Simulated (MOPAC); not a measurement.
# C2H5FOSi (SMILES FC1CO[SiH2]1): PM3

What is the vertical ionisation energy of C2H5FOSi at PM3? 

The results are computed with MOPAC 23.2.5.

### Step 1. Starting point

The species is C2H5FOSi (10 atoms), meant as a singlet with charge 0. As SMILES, `FC1CO[SiH2]1`. Geometry: optimised at PM3.

Bond lengths: F1–C2 1.352 Å, C2–C3 1.567 Å, C3–O4 1.422 Å, C2–Si5 1.932 Å, O4–Si5 1.734 Å, C2–H6 1.101 Å, C3–H7 1.103 Å, C3–H8 1.102 Å, Si5–H9 1.493 Å, Si5–H10 1.493 Å. Some angles: F1–C2–C3 114.2°, F1–C2–Si5 121.6°, C3–C2–Si5 83.3°, C2–C3–O4 102.4°, C3–O4–Si5 95.3°, C2–Si5–O4 78.8°, F1–C2–H6 105.9°, C3–C2–H6 113.9°, Si5–C2–H6 116.8°, C2–C3–H7 113.9°.

### Step 2. The harmonic vibrations at PM3

The input, run.mop:

```
PM3 FORCE THERMO SINGLET THREADS=1 AUX(PRECISION=6)
frequencies of C2H5FOSi
FC1CO[SiH2]1
F     -1.843150 +1    -0.348458 +1    -0.774885 +1
C     -0.886411 +1    -0.078738 +1     0.141815 +1
C      0.298239 +1    -1.103948 +1     0.154970 +1
O      1.431569 +1    -0.263935 +1    -0.022246 +1
Si     0.519824 +1     1.198559 +1    -0.209893 +1
H     -1.409672 +1     0.010957 +1     1.106062 +1
H      0.258336 +1    -1.843671 +1    -0.662655 +1
H      0.397228 +1    -1.646588 +1     1.109203 +1
H      0.753419 +1     2.221803 +1     0.852566 +1
H      0.578168 +1     1.810152 +1    -1.571130 +1
```

Command:

```bash
$ mopac run.mop
```

run.out (excerpt; [...] marks lines left out):

```text
MOPAC v23.2.5
PM3 CALCULATION RESULTS
[...]
           Empirical Formula: C2 H5 O F Si  =    10 atoms
      MOLECULAR POINT GROUP   :   C1
[...]
 DIPOLE           X         Y         Z       TOTAL
 POINT-CHG.     0.521    -1.516     0.379     1.647
 HYBRID         0.119     0.197    -0.410     0.470
 SUM            0.639    -1.319    -0.030     1.466
          GRADIENT NORM =   0.13385
[...]
          ZERO POINT ENERGY      41.253 KCAL/MOL
[...]
 FREQUENCY           124.25         C  3 -- O  4         +22.6% (415.1%)      0.0%
[...]
 FREQUENCY           271.97         C  2 -- Si 5         +19.2% (145.4%)     20.7%
[...]
 FREQUENCY          1920.26         Si 5 -- H 10         +50.8% ( 70.9%)     98.1%
[...]
 FREQUENCY          2972.75         C  3 -- H  7         +50.4% ( 74.0%)     97.0%
[...]
 FREQUENCY          3000.03         C  2 -- H  6         +93.3% ( 97.9%)    100.0%
[...]
 FREQUENCY          3023.09         C  3 -- H  8         +54.1% ( 73.0%)     97.9%
[...]
   TEMP. (K)   PARTITION FUNCTION   H.O.F.    ENTHALPY  HEAT CAPACITY ENTROPY
                                   KCAL/MOL   CAL/MOLE    CAL/K/MOL  CAL/K/MOL
 298.00  VIB.     0.5030D+01                  1612.8324    13.6466     8.6223
         ROT.     0.1110D+06                   888.2803     2.9808    26.0675
         INT.     0.5585D+06                  2501.1128    16.6274    34.6898
         TRA.     0.8551D+27                  1480.4672     4.9680    39.4719
         TOT.                      -91.900    3981.5799    21.5954    74.1618
 200.00  VIB.     0.2243D+01                   575.2062     7.5466     4.4811
         ROT.     0.6105D+05                   596.1613     2.9808    24.8788
[...]
           FORCE CONSTANT IN CARTESIAN COORDINATES (Millidynes/A)
    ATOM   CHEMICAL       X               Y               Z
   NUMBER   SYMBOL  FORCE CONSTANT  FORCE CONSTANT  FORCE CONSTANT
      1       F        9.860596        0.778999        0.537630
      2       C       11.381395        6.113827        5.722065
      3       C        7.894421        7.672260        8.399575
      4       O        3.201922        5.044622        4.207329
      5      Si        3.345666        5.839411        4.111338
      6       H        0.993370        2.028600        3.200147
      7       H        2.509316        3.083713        0.729576
      8       H        2.067286        0.824112        3.396337
      9       H        1.221428        1.146023        0.262200
     10       H        0.721041        0.290948        1.613540
[...]
 * JOB ENDED NORMALLY *
[...]
```

Run time: 0.12 s. Hardware: 1 thread of Intel Xeon 6975P-C (Granite Rapids), shared host.

### Step 3. The doublet cation: a single-point energy at PM3

The input, mol.mop:

```
PM3 DOUBLET 1SCF DISP CHARGE=1 AUX(PRECISION=6) THREADS=1


F     -1.843150 +1    -0.348458 +1    -0.774885 +1
C     -0.886411 +1    -0.078738 +1     0.141815 +1
C      0.298239 +1    -1.103948 +1     0.154970 +1
O      1.431569 +1    -0.263935 +1    -0.022246 +1
Si     0.519824 +1     1.198559 +1    -0.209893 +1
H     -1.409672 +1     0.010957 +1     1.106062 +1
H      0.258336 +1    -1.843671 +1    -0.662655 +1
H      0.397228 +1    -1.646588 +1     1.109203 +1
H      0.753419 +1     2.221803 +1     0.852566 +1
H      0.578168 +1     1.810152 +1    -1.571130 +1
```

Command:

```bash
$ mopac mol.mop
```

mol.out (excerpt; [...] marks lines left out):

```text
MOPAC v23.2.5
PM3 CALCULATION RESULTS
[...]
           Empirical Formula: C2 H5 O F Si  =    10 atoms
      MOLECULAR POINT GROUP   :   C1
[...]
     SCF FIELD WAS ACHIEVED
[...]
                              SUM =        125.69003 KCAL/MOL = FINAL HEAT OF FORMATION
          TOTAL ENERGY            =      -1111.24347 EV
          ELECTRONIC ENERGY       =      -3237.27266 EV
          CORE-CORE REPULSION     =       2126.02919 EV
          COSMO AREA              =        119.89 SQUARE ANGSTROMS
          COSMO VOLUME            =        111.24 CUBIC ANGSTROMS
          IONIZATION POTENTIAL    =         15.535306 EV
          ALPHA SOMO LUMO (EV)    =        -15.593 -5.752
          BETA  SOMO LUMO (EV)    =        -15.535 -8.659
          NO. OF ALPHA ELECTRONS  =         15
          NO. OF BETA  ELECTRONS  =         14
          MOLECULAR WEIGHT        =         92.1448         POINT GROUP:  C1
[...]
              NET ATOMIC CHARGES AND DIPOLE CONTRIBUTIONS
  ATOM NO.   TYPE          CHARGE      No. of ELECS.   s-Pop       p-Pop
    1          F          -0.086438        7.0864     1.76951     5.31693
    2          C          -0.189341        4.1893     1.23093     2.95841
    3          C           0.013194        3.9868     1.19142     2.79538
    4          O          -0.055459        6.0555     1.83055     4.22490
    5         Si           0.999810        3.0002     0.94409     2.05610
    6          H           0.117812        0.8822     0.88219
    7          H           0.158012        0.8420     0.84199
    8          H           0.149348        0.8507     0.85065
    9          H          -0.060332        1.0603     1.06033
   10          H          -0.046605        1.0466     1.04661
 DIPOLE           X         Y         Z       TOTAL
 POINT-CHG.     3.249     1.871     1.087     3.904
 HYBRID         0.431    -0.789     0.321     0.955
 SUM            3.680     1.082     1.408     4.086
[...]
                    (S**2)  =    0.767213
[...]
 * JOB ENDED NORMALLY *
[...]
```

Wall time 0.04 s (1 thread of Intel Xeon 6975P-C (Granite Rapids), shared host).

### Step 4. Results

Level: PM3.

| quantity | value |
| --- | --- |
| run 2, PM3: heat of formation | -91.9 kcal/mol |
| run 2, PM3: lowest harmonic wavenumber | 124 cm⁻¹ |
| run 2, PM3: highest harmonic wavenumber | 3023 cm⁻¹ |
| run 2, PM3: zero-point energy | 172.6 kJ/mol |
| doublet cation: total energy | -40.83744 Eh |
| doublet cation: HOMO energy (over α and β) | -15.54 eV |
| doublet cation: LUMO energy (over α and β) | -8.66 eV |
| doublet cation: heat of formation | 125.7 kcal/mol |
| doublet cation: ⟨S²⟩ | 0.767 |
| vertical ionisation energy (to the doublet cation) | 9.436 eV |

What this shows: Removing an electron at fixed nuclei costs 9.44 eV (218 kcal/mol). All 24 modes (run 2, PM3) are real, so the shape is a minimum at this level.
